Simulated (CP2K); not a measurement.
**CH8BNSi (SMILES BN(C)[SiH3]) at BLYP-D3(BJ)/DZVP-MOLOPT-SR-GTH (core potential)**

Aim: the vertical singlet–triplet gap of CH8BNSi at BLYP-D3(BJ)/DZVP-MOLOPT-SR-GTH (core potential), from 2 runs. 

The calculation is run with CP2K 2026.2.

1 further run of the same task is left out (set aside as unsound or not needed).

### 1 The system as given

CH8BNSi: 12 atoms, total charge 0, spin state singlet. As SMILES, `BN(C)[SiH3]`. The coordinates come from a PBE0-D4/def2-TZVP relaxation.

Bond lengths: B1–N2 1.396 Å, N2–C3 1.458 Å, N2–Si4 1.751 Å, B1–H5 1.197 Å, B1–H6 1.200 Å, C3–H7 1.090 Å, C3–H8 1.095 Å, C3–H9 1.095 Å, Si4–H10 1.488 Å, Si4–H11 1.479 Å, Si4–H12 1.488 Å. Some angles: B1–N2–C3 121.9°, B1–N2–Si4 122.4°, C3–N2–Si4 115.8°, N2–B1–H5 119.3°, N2–B1–H6 119.3°, N2–C3–H7 109.8°, N2–C3–H8 111.1°, N2–C3–H9 111.1°, N2–Si4–H10 109.3°, N2–Si4–H11 109.3°.

### 2 A single-point energy at BLYP-D3(BJ)/DZVP-MOLOPT-SR-GTH (core potential)

File molecule.xyz:

```xyz
12

B      0.889800     0.833600     1.104200
N      0.070800     0.136300     0.215000
C     -1.362600    -0.009500     0.440600
Si     0.692900    -0.617800    -1.237300
H      2.061000     0.924100     0.872700
H      0.404800     1.328800     2.083400
H     -1.643400     0.494400     1.365400
H     -1.938000     0.428000    -0.381600
H     -1.644100    -1.064500     0.520900
H      0.397600    -2.076100    -1.200500
H      2.150200    -0.383200    -1.324900
H     -0.002200    -0.049200    -2.424100
```

File job.inp:

```
&GLOBAL
  PROJECT job
  RUN_TYPE ENERGY
  PRINT_LEVEL MEDIUM
&END GLOBAL
&FORCE_EVAL
  METHOD QUICKSTEP
  &DFT
    BASIS_SET_FILE_NAME BASIS_MOLOPT
    POTENTIAL_FILE_NAME GTH_POTENTIALS
    CHARGE 0
    MULTIPLICITY 1
    ! Quickstep
    &QS
      METHOD GPW
      EPS_DEFAULT 1.0E-10
    &END QS
    ! plane-wave cutoff in Ry
    &MGRID
      CUTOFF 400
      REL_CUTOFF 50
      NGRIDS 4
    &END MGRID
    &POISSON
      PERIODIC NONE
      POISSON_SOLVER MULTIPOLE
    &END POISSON
    &SCF
      SCF_GUESS ATOMIC
      EPS_SCF 1.0E-06
      MAX_SCF 80
      ADDED_MOS 3
      &DIAGONALIZATION
        ALGORITHM STANDARD
      &END DIAGONALIZATION
      &MIXING
        METHOD BROYDEN_MIXING
        ALPHA 0.2
        NBUFFER 4
      &END MIXING
    &END SCF
    &XC
      &XC_FUNCTIONAL BLYP
      &END XC_FUNCTIONAL
      &VDW_POTENTIAL
        POTENTIAL_TYPE PAIR_POTENTIAL
        &PAIR_POTENTIAL
          TYPE DFTD3(BJ)
          PARAMETER_FILE_NAME dftd3.dat
          REFERENCE_FUNCTIONAL BLYP
          R_CUTOFF 15
        &END PAIR_POTENTIAL
      &END VDW_POTENTIAL
    &END XC
    ! extra output
    &PRINT
      &MOMENTS
        PERIODIC F
        REFERENCE COM
        MAX_MOMENT 1
      &END MOMENTS
      &MO ON
        ENERGIES T
        OCCUPATION_NUMBERS T
        NDIGITS 6
        &EACH
          QS_SCF 0
        &END EACH
        ADD_LAST NUMERIC
      &END MO
      &HIRSHFELD OFF
      &END HIRSHFELD
    &END PRINT
  &END DFT
  &SUBSYS
    &CELL
      ABC [angstrom] 11.1 10.4 11.5
      PERIODIC NONE
    &END CELL
    &TOPOLOGY
      COORD_FILE_NAME molecule.xyz
      COORD_FILE_FORMAT XYZ
      &CENTER_COORDINATES
      &END CENTER_COORDINATES
    &END TOPOLOGY
    &KIND B
      BASIS_SET DZVP-MOLOPT-SR-GTH-q3
      POTENTIAL GTH-BLYP-q3
    &END KIND
    &KIND N
      BASIS_SET DZVP-MOLOPT-SR-GTH-q5
      POTENTIAL GTH-BLYP-q5
    &END KIND
    &KIND C
      BASIS_SET DZVP-MOLOPT-SR-GTH-q4
      POTENTIAL GTH-BLYP-q4
    &END KIND
    &KIND Si
      BASIS_SET DZVP-MOLOPT-SR-GTH-q4
      POTENTIAL GTH-BLYP-q4
    &END KIND
    &KIND H
      BASIS_SET DZVP-MOLOPT-SR-GTH-q1
      POTENTIAL GTH-BLYP-q1
    &END KIND
  &END SUBSYS
&END FORCE_EVAL
```

Run with:

```sh
$ OMP_NUM_THREADS=1 cp2k.psmp -i job.inp -o job.out
```

The log of the run (excerpt; [...] marks lines left out):

```text
CP2K| version string:                                       CP2K version 2026.2
[...]
 GLOBAL| Method name                                                        CP2K
[...]
 GLOBAL| Run type                                                         ENERGY
[...]
 DFT| Spin restricted Kohn-Sham (RKS) calculation                            RKS
 DFT| Multiplicity                                                             1
[...]
 DFT| Charge                                                                   0
[...]
 FUNCTIONAL| BECKE88:
 FUNCTIONAL| LYP:
[...]
 QS| Method:                                                                 GPW
[...]
 QS| Density cutoff [a.u.]:                                                200.0
[...]
 QS| Relative density cutoff [a.u.]:                                        25.0
[...]
                             - Atoms:                                         12
[...]
                             - Spherical basis functions:                     92
[...]
 Number of electrons:                                                         24
[...]
     1 NoMix/Diag. 0.20E+00    3.6     1.17054846       -25.9099875767 -2.59E+01
[...]
    23 Broy./Diag. 0.20E+00    2.9     0.00000094       -27.0738431403 -9.69E-06
  *** SCF run converged in    23 steps ***
[...]
  Overlap energy of the core charge distribution:               0.00000579023151
  Self energy of the core charge distribution:                -65.81102473789532
  Core Hamiltonian energy:                                     19.98471692547691
  Hartree energy:                                              28.13642899768255
  Exchange-correlation energy:                                 -9.36499585379529
  Dispersion energy:                                           -0.01897426200129
  Total energy:                                               -27.07384314030093
[...]
                     Mulliken Population Analysis
 #  Atom  Element  Kind  Atomic population                           Net charge
       1     B        1          3.225433                             -0.225433
       2     N        2          5.030069                             -0.030069
       3     C        3          4.184744                             -0.184744
       4     Si       4          3.976183                              0.023817
       5     H        5          0.946081                              0.053919
       6     H        5          0.947135                              0.052865
       7     H        5          0.933834                              0.066166
       8     H        5          0.930063                              0.069937
       9     H        5          0.929843                              0.070157
      10     H        5          0.964895                              0.035105
      11     H        5          0.966639                              0.033361
      12     H        5          0.965080                              0.034920
[...]
  Dipole moment [Debye]
    X= -0.1202248E+01 Y= -0.6133404E+00 Z= -0.6127976E+00  Total=      1.4822642
 ENERGY| Total FORCE_EVAL ( QS ) energy [hartree]            -27.073843140300930
[...]
```

Wall time 84 s (1 thread of Intel Xeon at 2.70GHz, shared host); peak memory 1.5 GiB.

### 3 The triplet

File run.inp:

```
&GLOBAL
  PROJECT run
  RUN_TYPE ENERGY
  PRINT_LEVEL MEDIUM
&END GLOBAL
&FORCE_EVAL
  METHOD QUICKSTEP
  &DFT
    BASIS_SET_FILE_NAME BASIS_MOLOPT
    POTENTIAL_FILE_NAME GTH_POTENTIALS
    MULTIPLICITY 3
    SPIN_POLARIZED T
    # Quickstep
    &QS
      METHOD GPW
      EPS_DEFAULT 1.0E-10
    &END QS
    &MGRID
      CUTOFF 400
      REL_CUTOFF 50
      NGRIDS 4
    &END MGRID
    &POISSON
      PERIODIC NONE
      POISSON_SOLVER MULTIPOLE
    &END POISSON
    # self-consistent field
    &SCF
      SCF_GUESS ATOMIC
      EPS_SCF 1.0E-05
      MAX_SCF 40
      &OT
        MINIMIZER DIIS
        PRECONDITIONER FULL_ALL
      &END OT
      &OUTER_SCF
        EPS_SCF 1.0E-05
        MAX_SCF 2
      &END OUTER_SCF
    &END SCF
    # functional
    &XC
      &XC_FUNCTIONAL BLYP
      &END XC_FUNCTIONAL
      &VDW_POTENTIAL
        POTENTIAL_TYPE PAIR_POTENTIAL
        &PAIR_POTENTIAL
          TYPE DFTD3(BJ)
          PARAMETER_FILE_NAME dftd3.dat
          REFERENCE_FUNCTIONAL BLYP
          R_CUTOFF 15
        &END PAIR_POTENTIAL
      &END VDW_POTENTIAL
    &END XC
    &PRINT
      &MOMENTS
        PERIODIC F
        REFERENCE COM
        MAX_MOMENT 1
      &END MOMENTS
      &MO_CUBES
        NLUMO 2
        NHOMO -1
        WRITE_CUBE F
      &END MO_CUBES
      &HIRSHFELD OFF
      &END HIRSHFELD
    &END PRINT
  &END DFT
  &SUBSYS
    # box in angstrom
    &CELL
      ABC 11.1 10.4 11.5
      PERIODIC NONE
    &END CELL
    &COORD
      B      6.333700     6.407250     7.024550
      N      5.514700     5.709950     6.135350
      C      4.081300     5.564150     6.360950
      Si     6.136800     4.955850     4.683050
      H      7.504900     6.497750     6.793050
      H      5.848700     6.902450     8.003750
      H      3.800500     6.068050     7.285750
      H      3.505900     6.001650     5.538750
      H      3.799800     4.509150     6.441250
      H      5.841500     3.497550     4.719850
      H      7.594100     5.190450     4.595450
      H      5.441700     5.524450     3.496250
    &END COORD
    &KIND B
      BASIS_SET DZVP-MOLOPT-SR-GTH-q3
      POTENTIAL GTH-BLYP-q3
    &END KIND
    &KIND N
      BASIS_SET DZVP-MOLOPT-SR-GTH-q5
      POTENTIAL GTH-BLYP-q5
    &END KIND
    &KIND C
      BASIS_SET DZVP-MOLOPT-SR-GTH-q4
      POTENTIAL GTH-BLYP-q4
    &END KIND
    &KIND Si
      BASIS_SET DZVP-MOLOPT-SR-GTH-q4
      POTENTIAL GTH-BLYP-q4
    &END KIND
    &KIND H
      BASIS_SET DZVP-MOLOPT-SR-GTH-q1
      POTENTIAL GTH-BLYP-q1
    &END KIND
  &END SUBSYS
&END FORCE_EVAL
```

Run with:

```sh
$ OMP_NUM_THREADS=1 cp2k.psmp -i run.inp > run.out 2>&1
```

The log of the run (excerpt; [...] marks lines left out):

```text
CP2K| version string:                                       CP2K version 2026.2
[...]
 GLOBAL| Method name                                                        CP2K
[...]
 GLOBAL| Run type                                                         ENERGY
[...]
 DFT| Spin unrestricted (spin-polarized) Kohn-Sham calculation               UKS
 DFT| Multiplicity                                                             3
[...]
 DFT| Charge                                                                   0
[...]
 FUNCTIONAL| BECKE88:
 FUNCTIONAL| LYP:
[...]
 QS| Method:                                                                 GPW
[...]
 QS| Density cutoff [a.u.]:                                                200.0
[...]
 QS| Relative density cutoff [a.u.]:                                        25.0
[...]
                             - Atoms:                                         12
[...]
                             - Spherical basis functions:                     92
[...]
 Number of electrons:                                                         13
[...]
     1 OT DIIS     0.15E+00    5.0     0.08712963       -24.4251977425 -2.44E+01
[...]
    30 OT DIIS     0.15E+00    4.6     0.00000147       -26.8706686650 -1.39E-07
  *** SCF run converged in    30 steps ***
[...]
  Overlap energy of the core charge distribution:               0.00000579023151
  Self energy of the core charge distribution:                -65.81102473789532
  Core Hamiltonian energy:                                     20.08958253635901
  Hartree energy:                                              28.19967120689107
  Exchange-correlation energy:                                 -9.32992919858980
  Dispersion energy:                                           -0.01897426200129
  Total energy:                                               -26.87066866500481
[...]
  Dipole moment [Debye]
    X= -0.3112373E+01 Y= -0.2488609E+01 Z= -0.2913665E+01  Total=      4.9365457
[...]
 HOMO - LUMO gap [eV] :    0.107525
 ENERGY| Total FORCE_EVAL ( QS ) energy [hartree]            -26.870668665004814
[...]
```

Wall time 6.6 min (1 thread of Intel Xeon at 2.70GHz, shared host); peak memory 1.3 GiB.

### 4 Summary of results

Level: BLYP-D3(BJ)/DZVP-MOLOPT-SR-GTH (core potential).

| quantity | value |
| --- | --- |
| singlet: total energy | -27.07384 Eh |
| singlet: dipole moment | 1.48 D |
| singlet: HOMO energy | -6.49 eV |
| singlet: LUMO energy | -0.64 eV |
| singlet: HOMO–LUMO gap | 5.84 eV |
| singlet: dispersion energy | -49.82 kJ/mol |
| triplet: total energy | -26.87067 Eh |
| triplet: dipole moment | 4.94 D |
| triplet: HOMO energy (highest over α and β) | -1.08 eV |
| triplet: dispersion energy | -49.82 kJ/mol |
| triplet: ⟨S²⟩ | 2.006 |
| vertical energy of the triplet above the singlet | 5.529 eV |

What this shows: At this shape the triplet lies 5.53 eV (127 kcal/mol) above the singlet.
